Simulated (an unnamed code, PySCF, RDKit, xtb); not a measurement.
# AlGeNH6: a search for the lowest isomer, part 2 of 2

Task: start from the formula AlGeNH6, draw up candidate structures, narrow them down in stages, and characterise the one that lies lowest at 298.15 K.

xtb, the unnamed code and PySCF; isolated molecules. Earlier steps stand in the parts before.

## 11. c026a at CCSD(T)/def2-TZVP

input.yaml reads:

```yaml
basis:
  gaussian: {orbitals: def2-TZVP}
crystal:
  periodic: [false, false, false]
  atoms:
    - {symbol: Al, position_ang: [-1.247617, 0.239785, -1.335932]}
    - {symbol: Ge, position_ang: [-3.417297, 0.160138, 0.456170]}
    - {symbol: "N", position_ang: [-1.352891, 0.592713, 0.565316]}
    - {symbol: H, position_ang: [-3.029072, 0.034646, -1.244552]}
    - {symbol: H, position_ang: [-1.071796, 1.584455, -2.160266]}
    - {symbol: H, position_ang: [-0.559703, -1.148878, -1.663993]}
    - {symbol: H, position_ang: [-0.873568, -0.045488, 1.196025]}
    - {symbol: H, position_ang: [-1.191604, 1.544780, 0.885058]}
    - {symbol: H, position_ang: [-3.050853, -1.396572, 0.587014]}
correlation: {method: ccsd_t, frozen_orbitals: {H: 0, Ge: 9, "N": 1, Al: 5}}
```

The run is started by

```
$ dft run input.yaml --threads 1 --pin off --max-ram 2610MiB --events-out events.jsonl --progress --plain --runs-dir runs
```

Log, shortened:

```text
Warning: RAYON_NUM_THREADS=1 ignored (pool sized by the plan → 1); use --threads N
Functional definition: HF
  name "HF"
[...]
1045 factors; integrals over basis functions are off by at most 1.3e-3 eV
[...]
mean field -64634.55809558 eV, -2375.2761991355 hartree, gradient 2.9e-6 eV, S^2 0.000000; 0 other end points of the search recorded, 0 dependent functions left out
15 core orbitals not correlated: weight in the atoms' cores, before any rotation towards them, 1.000 or more for the frozen orbitals, at most 0.000 for the correlated occupied ones
reference -64634.55809558 eV, -2375.2761991355 hartree; 14, 14 occupied and 123, 123 virtual orbitals, 1045 factors
second order -14.89535348 eV of doubles, -0.00000000 eV of singles
cycle   1  -15.30417795 eV  change   -4.1e-1 eV  update   9.9e-2
[...]
cycle   9  -15.91184466 eV  change    2.7e-6 eV  update   2.3e-5
perturbative correction -0.57293379 eV, -0.0210549285 hartree
Total energy: -64651.04287403 eV, -2375.8820035698 hartree
```

Run time: 1.8 min. Hardware: 1 thread of AMD EPYC (Zen 3), shared host; peak memory 1 GiB.

## 12. Putting it together

Energies in kcal/mol from c100a; G adds the thermal terms to the CCSD(T)/def2-TZVP energy.

```
 label                   SMILES     spin  B3LYP/6-31G*  HF/def2-TZVP  MP2/def2-TZVP  CCSD(T)/def2-TZVP     G  share at equilibrium     T1
 c100a         [NH2][AlH][GeH3]  singlet           0.0           0.0            0.0                0.0   0.0               100.0 %  0.013
 c026a  [H]1[AlH2][NH2][GeH]1 ‡  singlet           0.8           9.1            7.2                6.2   8.1               < 0.1 %  0.013
c982ar    [NH2+]1[AlH2-][GeH2]1  singlet           8.4          14.5           11.4               11.1  12.8               < 0.1 %  0.012
```

‡ marks the bonded skeleton alone, with all bonds drawn single: no Lewis structure was assigned that passes a check against the bond lengths.

Lowest found: c100a, `[NH2][AlH][GeH3]`, a singlet of point group Cs. Bond lengths: Al1–Ge2 2.485 Å, Al1–N3 1.782 Å, N3–H4 1.014 Å, N3–H5 1.013 Å, Al1–H6 1.589 Å, Ge2–H7 1.553 Å, Ge2–H8 1.553 Å, Ge2–H9 1.553 Å. Some angles: Ge2–Al1–N3 118.9°, Al1–Ge2–H7 113.6°, Al1–Ge2–H8 112.6°, Al1–Ge2–H9 112.6°, Ge2–Al1–H6 124.5°, N3–Al1–H6 116.6°, Al1–N3–H4 124.1°, Al1–N3–H5 125.5°, H7–Ge2–H8 105.9°, H7–Ge2–H9 105.9°.

```xyz
9

Al   -1.1033    0.1374   -1.0367
Ge   -2.0279   -0.8161    1.0634
N    -1.8632    1.5941   -1.7278
H    -1.5521    2.0485   -2.5788
H    -2.6580    2.0850   -1.3361
H     0.1374   -0.4620   -1.8277
H    -3.2432   -0.0271    1.6218
H    -0.9824   -0.8576    2.2108
H    -2.5133   -2.2810    0.8907
```

## 13. Density, orbitals and dipole (PBE0/def2-TZVPD)

input.yaml reads:

```yaml
crystal:
  periodic: [false, false, false]
  atoms:
    - {symbol: Al, position_ang: [-1.103286, 0.137410, -1.036742]}
    - {symbol: Ge, position_ang: [-2.027883, -0.816105, 1.063360]}
    - {symbol: N, position_ang: [-1.863187, 1.594107, -1.727788]}
    - {symbol: H, position_ang: [-1.552063, 2.048528, -2.578754]}
    - {symbol: H, position_ang: [-2.657964, 2.084970, -1.336106]}
    - {symbol: H, position_ang: [0.137432, -0.462045, -1.827693]}
    - {symbol: H, position_ang: [-3.243157, -0.027148, 1.621803]}
    - {symbol: H, position_ang: [-0.982438, -0.857647, 2.210805]}
    - {symbol: H, position_ang: [-2.513256, -2.281001, 0.890701]}
basis:
  gaussian:
    orbitals: def2-TZVPD
hamiltonian:
  xc: pbe0
total_charge: 0
output: {forces: true, orbitals: {seedname: orbitals}}
```

The run is started by

```
$ dft run input.yaml --threads 1 --pin off --max-ram 2610MiB --events-out events.jsonl --progress --plain --runs-dir runs
```

Log, shortened:

```text
Warning: RAYON_NUM_THREADS=1 ignored (pool sized by the plan → 1); use --threads N
Functional definition: PBE0
  name "PBE0"
[...]
1205 factors; their error is unknown
[...]
mean field -64692.60662815 eV, -2377.4094433608 hartree, gradient 2.1e-5 eV, S^2 0.000000; 0 other end points of the search recorded, 0 dependent functions left out
[...]
reference -64692.60666762 eV, -2377.4094448115 hartree; 29, 29 occupied and 159, 159 virtual orbitals, 1205 factors
[...]
Atom 4 at    -2.657964     2.084970    -1.336106 Å, force     0.195938    -0.108370    -0.110381 eV/Å
Atom 5 at     0.137432    -0.462045    -1.827693 Å, force    -0.034593     0.009185     0.030062 eV/Å
Atom 6 at    -3.243157    -0.027148     1.621803 Å, force     0.123810    -0.058074    -0.080751 eV/Å
Atom 7 at    -0.982438    -0.857647     2.210805 Å, force    -0.079864     0.014870    -0.133890 eV/Å
Atom 8 at    -2.513256    -2.281001     0.890701 Å, force     0.059469     0.144258    -0.013996 eV/Å
Dipole moment:    -0.058102     0.240947    -0.192592 e Å
```

It took 24 s on 1 thread of AMD EPYC (Zen 3), shared host; peak memory 0.45 GiB.

## 14. Frequencies after a tight-binding relaxation (GFN2-xTB)

start.xyz reads:

```xyz
9
c100a
Al    -1.103286     0.137410    -1.036742
Ge    -2.027883    -0.816105     1.063360
N     -1.863187     1.594107    -1.727788
H     -1.552063     2.048528    -2.578754
H     -2.657964     2.084970    -1.336106
H      0.137432    -0.462045    -1.827693
H     -3.243157    -0.027148     1.621803
H     -0.982438    -0.857647     2.210805
H     -2.513256    -2.281001     0.890701
```

The run is started by

```
$ xtb start.xyz --gfn 2 --ohess tight
```

Log, shortened:

```text
[...]
         ::                     SUMMARY                     ::
         :::::::::::::::::::::::::::::::::::::::::::::::::::::
         :: total energy              -8.982404417659 Eh    ::
         :: gradient norm              0.000364658527 Eh/a0 ::
         :: HOMO-LUMO gap              4.379047947530 eV    ::
         ::.................................................::
         :: SCC energy                -9.065274662221 Eh    ::
         :: -> isotropic ES            0.037066359338 Eh    ::
         :: -> anisotropic ES          0.003857006766 Eh    ::
         :: -> anisotropic XC         -0.000820677885 Eh    ::
         :: -> dispersion             -0.004056959904 Eh    ::
         :: repulsion energy           0.082870244562 Eh    ::
         :: add. restraining           0.000000000000 Eh    ::
         :: total charge              -0.000000000000 e     ::
         :::::::::::::::::::::::::::::::::::::::::::::::::::::
[...]
          | TOTAL ENERGY               -8.982404417659 Eh   |
          | TOTAL ENTHALPY             -8.923220653594 Eh   |
          | TOTAL FREE ENERGY          -8.964148049857 Eh   |
          | GRADIENT NORM               0.000364651663 Eh/α |
[...]
```

## 15. Electronic excitations (TD-CAM-B3LYP/def2-SVPD)

An in-house driver calls PySCF's response routines at TD-CAM-B3LYP/def2-SVPD; it has no typed input.

Log:

```text
coarse grid: 33720 points
cycle   1  E = -2377.4875737493  dE = -7.721e-01  |g| = 5.495e-01  |ddm| = 3.529e+00
cycle   2  E = -2377.4643940377  dE =  2.318e-02  |g| = 6.515e-01  |ddm| = 1.057e+00
cycle   3  E = -2377.5439978561  dE = -7.960e-02  |g| = 5.650e-02  |ddm| = 5.600e-01
cycle   4  E = -2377.5446586026  dE = -6.607e-04  |g| = 2.808e-02  |ddm| = 8.612e-02
cycle   5  E = -2377.5447799406  dE = -1.213e-04  |g| = 3.140e-03  |ddm| = 3.670e-02
cycle   6  E = -2377.5447832168  dE = -3.276e-06  |g| = 4.794e-04  |ddm| = 8.359e-03
final grid: 68152 points
cycle   7  E = -2377.5447455613  dE = -9.091e-08  |g| = 4.111e-04  |ddm| = 2.389e-03
cycle   8  E = -2377.5447455443  dE =  1.709e-08  |g| = 5.397e-04  |ddm| = 7.983e-04
cycle   9  E = -2377.5447456065  dE = -6.227e-08  |g| = 2.167e-05  |ddm| = 4.414e-04
cycle  10  E = -2377.5447456069  dE = -3.529e-10  |g| = 1.031e-05  |ddm| = 8.064e-05
converged SCF energy = -2377.5447456069

Static polarisability (au): isotropic 74.253, principal 62.616 71.010 89.133

Singlet excitations
state   eV       nm        f      main configurations
  1   5.2575    235.8   0.00639   H->L 0.97
  2   6.1259    202.4   0.08072   H-1->L 0.94
  3   6.4082    193.5   0.04932   H-1->L+1 0.80, H-1->L+2 0.10
  4   6.4837    191.2   0.09120   H->L+1 0.80, H->L+3 0.10
  5   6.8360    181.4   0.26250   H->L+2 0.81
  6   7.2156    171.8   0.04683   H-2->L 0.47, H-4->L 0.32, H-1->L+2 0.11
  7   7.4089    167.3   0.00367   H-1->L+2 0.50, H-2->L 0.24
  8   7.5463    164.3   0.07184   H->L+3 0.41, H-3->L 0.40

Triplet excitations (Tamm-Dancoff, eV): 4.6021 5.0271 5.8767
```

The roots found:

```
excited state  energy (eV)  strength
            1        5.258    0.0064
            2        6.126    0.0807
            3        6.408    0.0493
            4        6.484    0.0912
            5        6.836    0.2625
            6        7.216    0.0468
            7        7.409    0.0037
            8        7.546    0.0718
```

## 16. NMR shieldings (GIAO PBE0/pcSseg-1)

An in-house driver calls PySCF's response routines at GIAO PBE0/pcSseg-1; it has no typed input.

Log:

```text
coarse grid: 33720 points
cycle   1  E = -2377.0635299192  dE = -7.917e-01  |g| = 9.229e-01  |ddm| = 2.720e+00
cycle   2  E = -2376.9542094687  dE =  1.093e-01  |g| = 1.087e+00  |ddm| = 9.471e-01
cycle   3  E = -2377.1301141321  dE = -1.759e-01  |g| = 2.275e-01  |ddm| = 7.339e-01
cycle   4  E = -2377.1416496708  dE = -1.154e-02  |g| = 5.336e-02  |ddm| = 1.570e-01
cycle   5  E = -2377.1419367709  dE = -2.871e-04  |g| = 8.641e-03  |ddm| = 3.676e-02
cycle   6  E = -2377.1419499226  dE = -1.315e-05  |g| = 1.007e-03  |ddm| = 1.032e-02
cycle   7  E = -2377.1419502203  dE = -2.977e-07  |g| = 1.626e-04  |ddm| = 1.648e-03
final grid: 68152 points
cycle   8  E = -2377.1419497072  dE = -2.051e-08  |g| = 1.417e-04  |ddm| = 6.963e-04
cycle   9  E = -2377.1419497081  dE = -9.450e-10  |g| = 1.720e-04  |ddm| = 3.064e-04
cycle  10  E = -2377.1419497122  dE = -4.072e-09  |g| = 1.778e-05  |ddm| = 1.256e-04
cycle  11  E = -2377.1419497123  dE = -9.368e-11  |g| = 4.484e-06  |ddm| = 2.054e-05
converged SCF energy = -2377.1419497123

GIAO shielding tensors (ppm)
atom      isotropic    diamagn.    paramagn.     s11        s22        s33       span
  0 Al     333.086     795.868    -462.783    275.775    359.858    363.625     87.850
  1 Ge    1746.511    2759.897   -1013.386   1713.235   1747.632   1778.666     65.431
  2 N      195.757     317.370    -121.614    122.686    230.460    234.124    111.438
  3 H       28.965      29.408      -0.443     23.614     24.410     38.872     15.258
  4 H       29.046      29.758      -0.712     23.616     26.412     37.112     13.496
  5 H       26.304      28.837      -2.534     23.141     24.010     31.759      8.618
  6 H       28.129      29.007      -0.878     22.218     23.174     38.996     16.778
  7 H       28.027      29.926      -1.900     22.390     22.545     39.145     16.756
  8 H       28.027      28.747      -0.720     22.390     22.546     39.145     16.755
```

Isotropic shieldings (absolute, not shifts):

```
atoms  shielding (ppm)
  Al1            333.1
  Ge2           1746.5
   N3            195.8
   H4            28.97
   H5            29.05
   H6            26.30
   H7            28.13
   H8            28.03
   H9            28.03
```

## 17. The cation at the same geometry (PBE0/def2-TZVPD)

input.yaml reads:

```yaml
crystal:
  periodic: [false, false, false]
  atoms:
    - symbol: Al
      position_ang: [-1.103286, 0.137410, -1.036742]
    - symbol: Ge
      position_ang: [-2.027883, -0.816105, 1.063360]
    - symbol: N
      position_ang: [-1.863187, 1.594107, -1.727788]
    - symbol: H
      position_ang: [-1.552063, 2.048528, -2.578754]
    - symbol: H
      position_ang: [-2.657964, 2.084970, -1.336106]
    - symbol: H
      position_ang: [0.137432, -0.462045, -1.827693]
    - symbol: H
      position_ang: [-3.243157, -0.027148, 1.621803]
    - symbol: H
      position_ang: [-0.982438, -0.857647, 2.210805]
    - symbol: H
      position_ang: [-2.513256, -2.281001, 0.890701]
basis:
  gaussian:
    orbitals: def2-TZVPD
total_charge: 1
magnetization:
  spin_polarized: true
  initial_magnetization: 1
hamiltonian:
  xc: pbe0
```

The run is started by

```
$ dft run input.yaml --threads 1 --pin off --max-ram 2610MiB --events-out events.jsonl --progress --plain --runs-dir runs
```

Log, shortened:

```text
Warning: RAYON_NUM_THREADS=1 ignored (pool sized by the plan → 1); use --threads N
[... 2 set-up lines as earlier in the session ...]
[...]
1205 factors; their error is unknown
[...]
mean field -64683.11224037 eV, -2377.0605310454 hartree, gradient 1.1e-5 eV, S^2 0.764365; 2 other end points of the search recorded, 0 dependent functions left out
reference -64683.11227717 eV, -2377.0605323977 hartree; 29, 28 occupied and 159, 160 virtual orbitals, 1205 factors
Total energy: -64683.11227717 eV, -2377.0605323977 hartree
```

It took 93 s on 1 thread of AMD EPYC (Zen 3), shared host; peak memory 0.57 GiB.

Difference from the parent: 9.49 eV.

## 18. The anion at the same geometry (PBE0/def2-TZVPD)

input.yaml: that of step 17 with these lines changed.

```diff
@@ -24,3 +24,3 @@
     orbitals: def2-TZVPD
-total_charge: 1
+total_charge: -1
 magnetization:
@@ -29,2 +29,4 @@
 hamiltonian:
-  xc: pbe0
+  xc: {name: PBE0}
+scf:
+  lower_state_search: off
```

The run is started by

```
$ dft run input.yaml --threads 1 --pin off --max-ram 2610MiB --events-out events.jsonl --progress --plain --runs-dir runs
```

Log, shortened:

```text
Warning: RAYON_NUM_THREADS=1 ignored (pool sized by the plan → 1); use --threads N
[... 2 set-up lines as earlier in the session ...]
[...]
1205 factors; their error is unknown
[...]
mean field -64692.30551746 eV, -2377.3983777471 hartree, gradient 8.2e-6 eV, S^2 0.756268; 0 other end points of the search recorded, 0 dependent functions left out
reference -64692.30556527 eV, -2377.3983795040 hartree; 30, 29 occupied and 158, 159 virtual orbitals, 1205 factors
Total energy: -64692.30556527 eV, -2377.3983795040 hartree
Checks for a lower state left out: stability, starts, cluster_reference, orbital_swaps, neighbouring_geometries, increment
```

Wall time 22 s (1 thread of AMD EPYC (Zen 3), shared host); peak memory 0.48 GiB.

Parent less the species with the added electron: -0.30 eV. The extra electron isn't bound at this geometry, so the number measures the basis, not the molecule.

## 19. The triplet at the same geometry (PBE0/def2-TZVPD)

input.yaml reads:

```yaml
crystal:
  periodic: [false, false, false]
  atoms:
    - {symbol: Al, position_ang: [-1.103286, 0.137410, -1.036742]}
    - {symbol: Ge, position_ang: [-2.027883, -0.816105, 1.063360]}
    - {symbol: N, position_ang: [-1.863187, 1.594107, -1.727788]}
    - {symbol: H, position_ang: [-1.552063, 2.048528, -2.578754]}
    - {symbol: H, position_ang: [-2.657964, 2.084970, -1.336106]}
    - {symbol: H, position_ang: [0.137432, -0.462045, -1.827693]}
    - {symbol: H, position_ang: [-3.243157, -0.027148, 1.621803]}
    - {symbol: H, position_ang: [-0.982438, -0.857647, 2.210805]}
    - {symbol: H, position_ang: [-2.513256, -2.281001, 0.890701]}
basis:
  gaussian: {orbitals: def2-TZVPD}
magnetization: {spin_polarized: true, initial_magnetization: 2}
hamiltonian: {xc: {name: PBE0}}
```

The run is started by

```
$ dft run input.yaml --threads 1 --pin off --max-ram 2610MiB --events-out events.jsonl --progress --plain --runs-dir runs
```

Log, shortened:

```text
Warning: RAYON_NUM_THREADS=1 ignored (pool sized by the plan → 1); use --threads N
[... 2 set-up lines as earlier in the session ...]
[...]
1205 factors; their error is unknown
[...]
mean field -64688.14141989 eV, -2377.2453499837 hartree, gradient 1.0e-5 eV, S^2 2.005382; 5 other end points of the search recorded, 0 dependent functions left out
reference -64688.14146070 eV, -2377.2453514836 hartree; 30, 28 occupied and 158, 160 virtual orbitals, 1205 factors
Total energy: -64688.14146070 eV, -2377.2453514836 hartree
```

Run time: 2.6 min. Hardware: 1 thread of AMD EPYC (Zen 3), shared host; peak memory 0.82 GiB.

It lies 4.47 eV above the singlet.

## 20. Summary of results

What follows sums up all 2 parts.

```
                                               quantity                                                                                value
                                 lowest structure found                                                        [NH2][AlH][GeH3], singlet, Cs
                                          next finalist                           [H]1[AlH2][NH2][GeH]1 ‡, singlet, 8.1 kcal/mol higher in G
              share at equilibrium, among the finalists                                                                              100.0 %
                                                 funnel  22 starts, 15 minima at GFN2-xTB, 12 screening runs, 2 rescued, 6 relaxed, 3 ranked
harmonic wavenumbers, lowest and highest (B3LYP/6-31G*)                                                                     40 and 3653 cm⁻¹
                    rotational constants, same geometry                                                        0.5618, 0.06571, 0.06012 cm⁻¹
                        dipole moment (PBE0/def2-TZVPD)                                                                               1.51 D
                          HOMO energy (PBE0/def2-TZVPD)                                                                             -7.56 eV
                          LUMO energy (PBE0/def2-TZVPD)                                                                             -1.16 eV
                        HOMO–LUMO gap (PBE0/def2-TZVPD)                                                                              6.40 eV
             lowest excitation (TD-CAM-B3LYP/def2-SVPD)                                                                  5.26 eV (f = 0.006)
           strongest of the states computed, same level                                                                  6.84 eV (f = 0.263)
    lowest triplet excitation, same level, Tamm-Dancoff                                                                              4.60 eV
                             vertical ionisation energy                                                                              9.49 eV
                             vertical electron affinity                                   -0.30 eV (unbound: the value depends on the basis)
                          vertical triplet less singlet                                                                             +4.47 eV
```

The search ends on `[NH2][AlH][GeH3]`. Among the finalists first place is clear (8.1 kcal/mol); structures outside the list aren't covered. B3LYP/6-31G*, HF/def2-TZVP and MP2/def2-TZVP already put its bonding pattern lowest among the structures in one piece. The search is not exhaustive (a finite list of starts, one conformer a finalist), so a lower isomer can't be ruled out. Patterns outside the rules of the enumeration were met only by chance.

‡ marks the bonded skeleton alone, with all bonds drawn single: no Lewis structure was assigned that passes a check against the bond lengths.
